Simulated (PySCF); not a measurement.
**[Ra(H2O)7]2+: forces at shaken geometries**

Aim: move all atoms of relaxed [Ra(H2O)7]2+ at random and read energies and forces. The structure is generated, not taken from experiment.

Program: PySCF 2.14.0. Level of theory: r2SCAN, Ra CRENBL with ECP78, O def2-SVP, H def2-SVP; scalar-relativistic core potentials, no spin–orbit coupling. These are calculated values, not measurements.

4 further runs of the same task are left out: 1 for a known fault of the program, 3 that didn't finish.

### Step 1. The starting structure

22 atoms, charge 2, spin multiplicity 1.

Bond lengths: Ra1–O2 2.892 Å, Ra1–O5 2.892 Å, Ra1–O8 2.929 Å, Ra1–O11 2.904 Å, Ra1–O14 2.911 Å, Ra1–O17 2.911 Å, Ra1–O20 2.904 Å, O2–H3 0.970 Å, O2–H4 0.970 Å, O5–H6 0.970 Å, O5–H7 0.970 Å, O8–H9 0.969 Å, O8–H10 0.969 Å, O11–H12 0.969 Å, O11–H13 0.969 Å, O14–H15 0.969 Å, O14–H16 0.969 Å, O17–H18 0.969 Å and more. Angles: O2–Ra1–O5 179.5°, O2–Ra1–O8 90.3°, O2–Ra1–O11 90.1°, O2–Ra1–O14 89.8°, O2–Ra1–O17 89.8°, O2–Ra1–O20 90.1°, O5–Ra1–O8 90.3°, O5–Ra1–O11 90.1°, O5–Ra1–O14 89.8°, O5–Ra1–O17 89.8°, O5–Ra1–O20 90.1°, O8–Ra1–O11 73.1°, O8–Ra1–O14 143.8°, O8–Ra1–O17 143.8°, O8–Ra1–O20 73.1°, O11–Ra1–O14 70.7°, O11–Ra1–O17 143.1°, O11–Ra1–O20 146.1° and more.

As a file:

| atom | x (Å) | y (Å) | z (Å) |
| --- | --- | --- | --- |
| Ra1 | 0.0150 | 0.0000 | 0.0000 |
| O2 | 0.0018 | 0.0000 | 2.8923 |
| H3 | 0.7583 | 0.0000 | 3.4996 |
| H4 | -0.7603 | 0.0000 | 3.4926 |
| O5 | 0.0018 | 0.0000 | -2.8923 |
| H6 | 0.7583 | 0.0000 | -3.4996 |
| H7 | -0.7603 | 0.0000 | -3.4926 |
| O8 | 2.9439 | 0.0000 | 0.0000 |
| H9 | 3.5475 | 0.0000 | 0.7586 |
| H10 | 3.5475 | 0.0000 | -0.7586 |
| O11 | 0.8609 | 2.7778 | 0.0000 |
| H12 | 1.0278 | 3.3552 | 0.7605 |
| H13 | 1.0278 | 3.3552 | -0.7605 |
| O14 | -2.3347 | 1.7192 | 0.0000 |
| H15 | -2.8043 | 2.0971 | 0.7592 |
| H16 | -2.8043 | 2.0971 | -0.7592 |
| O17 | -2.3347 | -1.7192 | 0.0000 |
| H18 | -2.8043 | -2.0971 | 0.7592 |
| H19 | -2.8043 | -2.0971 | -0.7592 |
| O20 | 0.8609 | -2.7778 | 0.0000 |
| H21 | 1.0278 | -3.3552 | 0.7605 |
| H22 | 1.0278 | -3.3552 | -0.7605 |

Formal oxidation states: Ra +2. 

Its energy there is -558.117204 Eh.

### Step 2. Atoms moved at random, σ = 0.03 Å

File run.py (the lines that set the calculation):

```python
mol = gto.M(atom='''
Ra     0.02659    -0.00270     0.01103
O      0.01087    -0.02880     2.91260
H      0.74885     0.02707     3.46943
H     -0.75596     0.00770     3.50099
O      0.01195     0.00090    -2.85102
H      0.75911     0.01205    -3.51611
H     -0.75786    -0.01030    -3.48026
O      2.91811    -0.01842    -0.00044
H      3.56155     0.03186     0.78465
H      3.53580    -0.00938    -0.77961
O      0.85308     2.77119     0.00134
H      1.03644     3.37861     0.75658
H      1.00087     3.32863    -0.79830
O     -2.31631     1.74826     0.03910
H     -2.80409     2.07356     0.70964
H     -2.84275     2.12319    -0.74607
O     -2.32666    -1.70663    -0.05672
H     -2.80109    -2.15886     0.82311
H     -2.83281    -2.13659    -0.75936
O      0.84219    -2.81164    -0.04552
H      1.05629    -3.33011     0.81444
H      1.07583    -3.28963    -0.78950''',
    basis={'Ra': 'CRENBL', 'O': 'def2-SVP', 'H': 'def2-SVP'},
    ecp={'Ra': 'CRENBL'},
    charge=2, spin=0)
mf = dft.RKS(mol, xc='R2SCAN')
mf.grids.atom_grid = (50, 194)
mf = mf.density_fit()  # fitting sets: Ra AutoAux, O def2-universal-JKFIT, H def2-universal-JKFIT
mf.conv_tol = 1e-08; mf.max_cycle = 55
mf.kernel(dm0)  # dm0: the density of the relaxed state
```

Run with:

```bash
OMP_NUM_THREADS=4 python run.py
```

The log of the run:

```text
init E= -557.941234824996
  HOMO = -0.543764681415718  LUMO = -0.286856039076334  gap/eV = 6.99084
cycle= 1 E= -558.077843877253  delta_E= -0.137  |g|= 0.141  |ddm|= 0.407
  HOMO = -0.494062309827971  LUMO = -0.25861799363128  gap/eV = 6.40677
cycle= 2 E= -558.07436493379  delta_E= 0.00348  |g|= 0.201  |ddm|= 0.295
  HOMO = -0.519043308586601  LUMO = -0.261680880321734  gap/eV = 7.00319
cycle= 3 E= -558.081732339253  delta_E= -0.00737  |g|= 0.0289  |ddm|= 0.166
  HOMO = -0.517764287866532  LUMO = -0.261680801162001  gap/eV = 6.96839
cycle= 4 E= -558.081886578341  delta_E= -0.000154  |g|= 0.00461  |ddm|= 0.0253
  HOMO = -0.518064277871714  LUMO = -0.261789123068986  gap/eV = 6.97360
cycle= 5 E= -558.081889918228  delta_E= -3.34e-06  |g|= 0.00213  |ddm|= 0.00493
  HOMO = -0.518159194767049  LUMO = -0.261853830429729  gap/eV = 6.97442
cycle= 6 E= -558.081890741869  delta_E= -8.24e-07  |g|= 0.000327  |ddm|= 0.00175
  HOMO = -0.518176874087624  LUMO = -0.261858745973267  gap/eV = 6.97477
cycle= 7 E= -558.081890765005  delta_E= -2.31e-08  |g|= 8.09e-05  |ddm|= 0.000403
  HOMO = -0.518173870571122  LUMO = -0.261860199723809  gap/eV = 6.97465
cycle= 8 E= -558.081890766145  delta_E= -1.14e-09  |g|= 4.08e-05  |ddm|= 0.00011
  HOMO = -0.518177176835701  LUMO = -0.261859742484944  gap/eV = 6.97475
Extra cycle  E= -558.081890765634  delta_E= 5.1e-10  |g|= 6.64e-05  |ddm|= 8.19e-05
converged SCF energy = -558.081890765634
```

It took 17 s on 4 threads of Intel Xeon Platinum 8488C (Sapphire Rapids), shared host.

Read off: E = -558.081891 Eh (+0.961 eV from the relaxed state), HOMO -14.10 eV, LUMO -7.13 eV, Mulliken charge on Ra1 +1.07 e, largest force component 5.656 eV/Å. 

| atom | Fx | Fy | Fz (eV/Å) |
| --- | --- | --- | --- |
| Ra1 | -0.098 | -0.055 | 0.001 |
| O2 | -1.956 | -0.112 | -1.778 |
| H3 | 1.953 | 0.135 | 1.646 |
| H4 | 0.007 | -0.008 | 0.139 |
| O5 | 0.155 | 0.016 | -1.927 |
| H6 | -0.800 | -0.014 | 1.040 |
| H7 | 0.639 | 0.000 | 0.842 |
| O8 | 1.971 | 0.128 | 0.670 |
| H9 | -1.247 | -0.103 | -1.583 |
| H10 | -0.674 | -0.021 | 0.915 |
| O11 | 0.259 | 0.810 | -0.040 |
| H12 | -0.148 | -0.442 | -0.709 |
| H13 | -0.100 | -0.362 | 0.736 |
| O14 | 1.466 | -0.988 | -5.656 |
| H15 | -2.721 | 1.824 | 4.336 |
| H16 | 1.249 | -0.873 | 1.325 |
| O17 | -1.759 | -1.685 | 3.621 |
| H18 | 1.842 | 1.760 | -3.365 |
| H19 | -0.062 | -0.057 | -0.228 |
| O20 | -0.604 | 1.381 | 4.830 |
| H21 | -0.368 | 0.859 | -2.535 |
| H22 | 0.995 | -2.193 | -2.280 |

### Step 3. Atoms moved at random, σ = 0.15 Å

File run.py (the lines that set the calculation):

```python
mol = gto.M(atom='''
Ra    -0.03468     0.15434    -0.11522
O     -0.03823    -0.28155     2.70429
H      0.55504    -0.12713     3.64103
H     -0.56402    -0.07362     3.49639
O      0.28980    -0.01347    -2.97634
H      0.70904     0.04082    -3.58779
H     -0.70196     0.10580    -3.41883
O      3.03220     0.19818     0.09804
H      3.78879    -0.02977     0.71160
H      3.53980     0.18279    -0.88732
O      0.79009     2.88853     0.06112
H      1.11716     3.42276     0.77636
H      1.09977     3.46321    -0.91341
O     -2.39154     1.44628     0.06422
H     -2.84742     1.82255     0.88925
H     -3.12378     2.20575    -0.63433
O     -2.41817    -1.86496    -0.14351
H     -2.88460    -2.07542     0.73193
H     -2.79792    -2.00662    -0.63603
O      0.82364    -2.83128     0.22762
H      1.08648    -3.23821     0.74545
H      0.97050    -3.38900    -0.83453''',
    basis={'Ra': 'CRENBL', 'O': 'def2-SVP', 'H': 'def2-SVP'},
    ecp={'Ra': 'CRENBL'},
    charge=2, spin=0)
mf = dft.RKS(mol, xc='R2SCAN')
mf.grids.atom_grid = (50, 194)
mf = mf.density_fit()  # fitting sets: Ra AutoAux, O def2-universal-JKFIT, H def2-universal-JKFIT
mf.conv_tol = 1e-08; mf.max_cycle = 55
mf.kernel(dm0)  # dm0: the density of the relaxed state
```

Run with:

```bash
OMP_NUM_THREADS=4 python run.py
```

The log of the run:

```text
init E= -556.889508435489
  HOMO = -0.629407461522738  LUMO = -0.455545448674879  gap/eV = 4.73103
cycle= 1 E= -557.389275045686  delta_E= -0.5  |g|= 0.574  |ddm|= 1.54
  HOMO = -0.445927464279977  LUMO = -0.264645804159905  gap/eV = 4.93293
cycle= 2 E= -557.267722591831  delta_E= 0.122  |g|= 0.981  |ddm|= 1.22
  HOMO = -0.508009483602831  LUMO = -0.295404478867976  gap/eV = 5.78528
cycle= 3 E= -557.451674459843  delta_E= -0.184  |g|= 0.12  |ddm|= 0.801
  HOMO = -0.508806128258183  LUMO = -0.296839393146964  gap/eV = 5.76791
cycle= 4 E= -557.45428871684  delta_E= -0.00261  |g|= 0.0462  |ddm|= 0.13
  HOMO = -0.50657189719913  LUMO = -0.299021540301954  gap/eV = 5.64773
cycle= 5 E= -557.454696347183  delta_E= -0.000408  |g|= 0.0093  |ddm|= 0.0398
  HOMO = -0.507435801352085  LUMO = -0.299267334015536  gap/eV = 5.66455
cycle= 6 E= -557.454711186114  delta_E= -1.48e-05  |g|= 0.00398  |ddm|= 0.0106
  HOMO = -0.507464099246224  LUMO = -0.299439407311432  gap/eV = 5.66064
cycle= 7 E= -557.454714174067  delta_E= -2.99e-06  |g|= 0.000934  |ddm|= 0.00359
  HOMO = -0.50746768963134  LUMO = -0.2994907403972  gap/eV = 5.65934
cycle= 8 E= -557.454714331796  delta_E= -1.58e-07  |g|= 0.00028  |ddm|= 0.00112
  HOMO = -0.507494787405658  LUMO = -0.299507435607172  gap/eV = 5.65962
cycle= 9 E= -557.454714345243  delta_E= -1.34e-08  |g|= 0.000122  |ddm|= 0.000324
  HOMO = -0.507488601871724  LUMO = -0.299508788655249  gap/eV = 5.65942
cycle= 10 E= -557.454714348015  delta_E= -2.77e-09  |g|= 2.38e-05  |ddm|= 0.000112
  HOMO = -0.507492817792208  LUMO = -0.299508565237467  gap/eV = 5.65954
Extra cycle  E= -557.454714347861  delta_E= 1.54e-10  |g|= 3.76e-05  |ddm|= 6.18e-05
converged SCF energy = -557.454714347861
```

Wall time 18 s (4 threads of Intel Xeon Platinum 8488C (Sapphire Rapids), shared host).

It gives: E = -557.454714 Eh (+18.027 eV from the relaxed state), HOMO -13.81 eV, LUMO -8.15 eV, Mulliken charge on Ra1 +1.11 e, largest force component 50.446 eV/Å. 

| atom | Fx | Fy | Fz (eV/Å) |
| --- | --- | --- | --- |
| Ra1 | 0.710 | -0.882 | 0.269 |
| O2 | 2.491 | 1.123 | 5.044 |
| H3 | 1.001 | -1.006 | -4.125 |
| H4 | -3.542 | -0.031 | -0.949 |
| O5 | -19.639 | -1.253 | 20.422 |
| H6 | 15.813 | 1.831 | -22.131 |
| H7 | 3.653 | -0.555 | 1.711 |
| O8 | 2.668 | -0.429 | -3.328 |
| H9 | -1.048 | 0.306 | -0.846 |
| H10 | -1.881 | 0.059 | 4.047 |
| O11 | 0.824 | 1.506 | -5.353 |
| H12 | 0.491 | 0.830 | 0.585 |
| H13 | -1.316 | -2.383 | 4.712 |
| O14 | -4.955 | 4.949 | -1.621 |
| H15 | 1.062 | -1.016 | -0.942 |
| H16 | 3.511 | -3.607 | 2.620 |
| O17 | 36.747 | 14.019 | 50.446 |
| H18 | 0.982 | 0.304 | -2.213 |
| H19 | -37.504 | -14.120 | -48.160 |
| O20 | -13.013 | 19.231 | -31.662 |
| H21 | 13.512 | -21.206 | 25.889 |
| H22 | -0.567 | 2.329 | 5.588 |

### Step 4. Atoms moved at random, σ = 0.06 Å

File run.py (the lines that set the calculation):

```python
mol = gto.M(atom='''
Ra    -0.01147    -0.01482    -0.01734
O     -0.06814    -0.08749     2.83945
H      0.82730    -0.10090     3.46596
H     -0.84290    -0.10922     3.54833
O      0.00574    -0.00539    -2.91094
H      0.83928     0.01493    -3.43499
H     -0.70689    -0.00035    -3.49209
O      2.96602     0.02428    -0.03478
H      3.51477    -0.03648     0.72942
H      3.55834    -0.06658    -0.78023
O      0.81465     2.74995     0.11765
H      0.98468     3.41536     0.72724
H      1.12171     3.33155    -0.71399
O     -2.18656     1.79473     0.02774
H     -2.74617     2.17605     0.80243
H     -2.80507     2.18152    -0.70135
O     -2.38965    -1.67773    -0.03733
H     -2.82684    -2.01338     0.65411
H     -2.78804    -2.17101    -0.81419
O      0.79896    -2.77696    -0.01663
H      1.02261    -3.30116     0.78842
H      0.91766    -3.32693    -0.74690''',
    basis={'Ra': 'CRENBL', 'O': 'def2-SVP', 'H': 'def2-SVP'},
    ecp={'Ra': 'CRENBL'},
    charge=2, spin=0)
mf = dft.RKS(mol, xc='R2SCAN')
mf.grids.atom_grid = (50, 194)
mf = mf.density_fit()  # fitting sets: Ra AutoAux, O def2-universal-JKFIT, H def2-universal-JKFIT
mf.conv_tol = 1e-08; mf.max_cycle = 55
mf.kernel(dm0)  # dm0: the density of the relaxed state
```

Run with:

```bash
OMP_NUM_THREADS=4 python run.py
```

The log of the run:

```text
init E= -557.89957622004
  HOMO = -0.54457032547109  LUMO = -0.304710360045167  gap/eV = 6.52692
cycle= 1 E= -558.05718185905  delta_E= -0.158  |g|= 0.198  |ddm|= 0.578
  HOMO = -0.492065402668231  LUMO = -0.258396064868961  gap/eV = 6.35847
cycle= 2 E= -558.045017843235  delta_E= 0.0122  |g|= 0.326  |ddm|= 0.479
  HOMO = -0.517697929054832  LUMO = -0.264233393497818  gap/eV = 6.89712
cycle= 3 E= -558.065218494283  delta_E= -0.0202  |g|= 0.0292  |ddm|= 0.261
  HOMO = -0.518800071895238  LUMO = -0.264629680996805  gap/eV = 6.91633
cycle= 4 E= -558.065371328284  delta_E= -0.000153  |g|= 0.00651  |ddm|= 0.0296
  HOMO = -0.5182841469678  LUMO = -0.2648638849269  gap/eV = 6.89592
cycle= 5 E= -558.065377774077  delta_E= -6.45e-06  |g|= 0.00306  |ddm|= 0.00651
  HOMO = -0.518698935703161  LUMO = -0.264964433258015  gap/eV = 6.90447
cycle= 6 E= -558.065379520103  delta_E= -1.75e-06  |g|= 0.000394  |ddm|= 0.00258
  HOMO = -0.518687940528993  LUMO = -0.264965780575807  gap/eV = 6.90413
cycle= 7 E= -558.065379553274  delta_E= -3.32e-08  |g|= 0.000126  |ddm|= 0.000551
  HOMO = -0.518688418355874  LUMO = -0.264968245509618  gap/eV = 6.90408
cycle= 8 E= -558.065379555793  delta_E= -2.52e-09  |g|= 6.36e-05  |ddm|= 0.000151
  HOMO = -0.518688558230441  LUMO = -0.264969738744568  gap/eV = 6.90404
Extra cycle  E= -558.065379554515  delta_E= 1.28e-09  |g|= 0.000105  |ddm|= 0.000131
converged SCF energy = -558.065379554515
```

Wall time 18 s (4 threads of Intel Xeon Platinum 8488C (Sapphire Rapids), shared host).

Result: E = -558.065380 Eh (+1.410 eV from the relaxed state), HOMO -14.11 eV, LUMO -7.21 eV, Mulliken charge on Ra1 +1.07 e, largest force component 5.830 eV/Å. 

| atom | Fx | Fy | Fz (eV/Å) |
| --- | --- | --- | --- |
| Ra1 | 0.089 | 0.098 | 0.036 |
| O2 | 1.158 | -0.139 | 4.150 |
| H3 | -3.513 | 0.069 | -2.181 |
| H4 | 2.383 | 0.067 | -1.956 |
| O5 | 3.024 | -0.007 | 2.047 |
| H6 | -0.961 | -0.016 | 0.103 |
| H7 | -2.046 | 0.032 | -2.173 |
| O8 | -1.494 | 0.062 | -0.677 |
| H9 | 0.959 | -0.050 | 1.060 |
| H10 | 0.495 | -0.048 | -0.391 |
| O11 | 0.787 | 0.282 | -4.942 |
| H12 | 0.354 | 1.938 | 2.822 |
| H13 | -1.055 | -2.211 | 2.106 |
| O14 | -3.574 | 2.123 | 0.082 |
| H15 | 1.614 | -1.031 | -1.316 |
| H16 | 1.745 | -1.090 | 1.234 |
| O17 | 2.252 | 1.329 | -5.830 |
| H18 | -2.902 | -2.162 | 4.690 |
| H19 | 0.645 | 0.815 | 1.136 |
| O20 | -0.231 | 1.570 | 2.957 |
| H21 | -0.165 | 0.259 | -0.926 |
| H22 | 0.437 | -1.890 | -2.033 |

### Step 5. Results

| σ (Å) | energy rise (eV) | harmonic estimate −½ F·u (eV) | largest force component (eV/Å) |
| --- | --- | --- | --- |
| 0.03 | 0.961 | 0.929 | 5.66 |
| 0.15 | 18.027 | 21.586 | 50.45 |
| 0.06 | 1.410 | 1.393 | 5.83 |

Every displacement raises the energy. For a harmonic well the rise equals −½ F·u; the two differ by at most 20 % here (a move with σ = 0.15 Å), from anharmonicity, the grid and the small forces left at the relaxed point. The bases are small and lack diffuse functions. Spin–orbit coupling is left out.
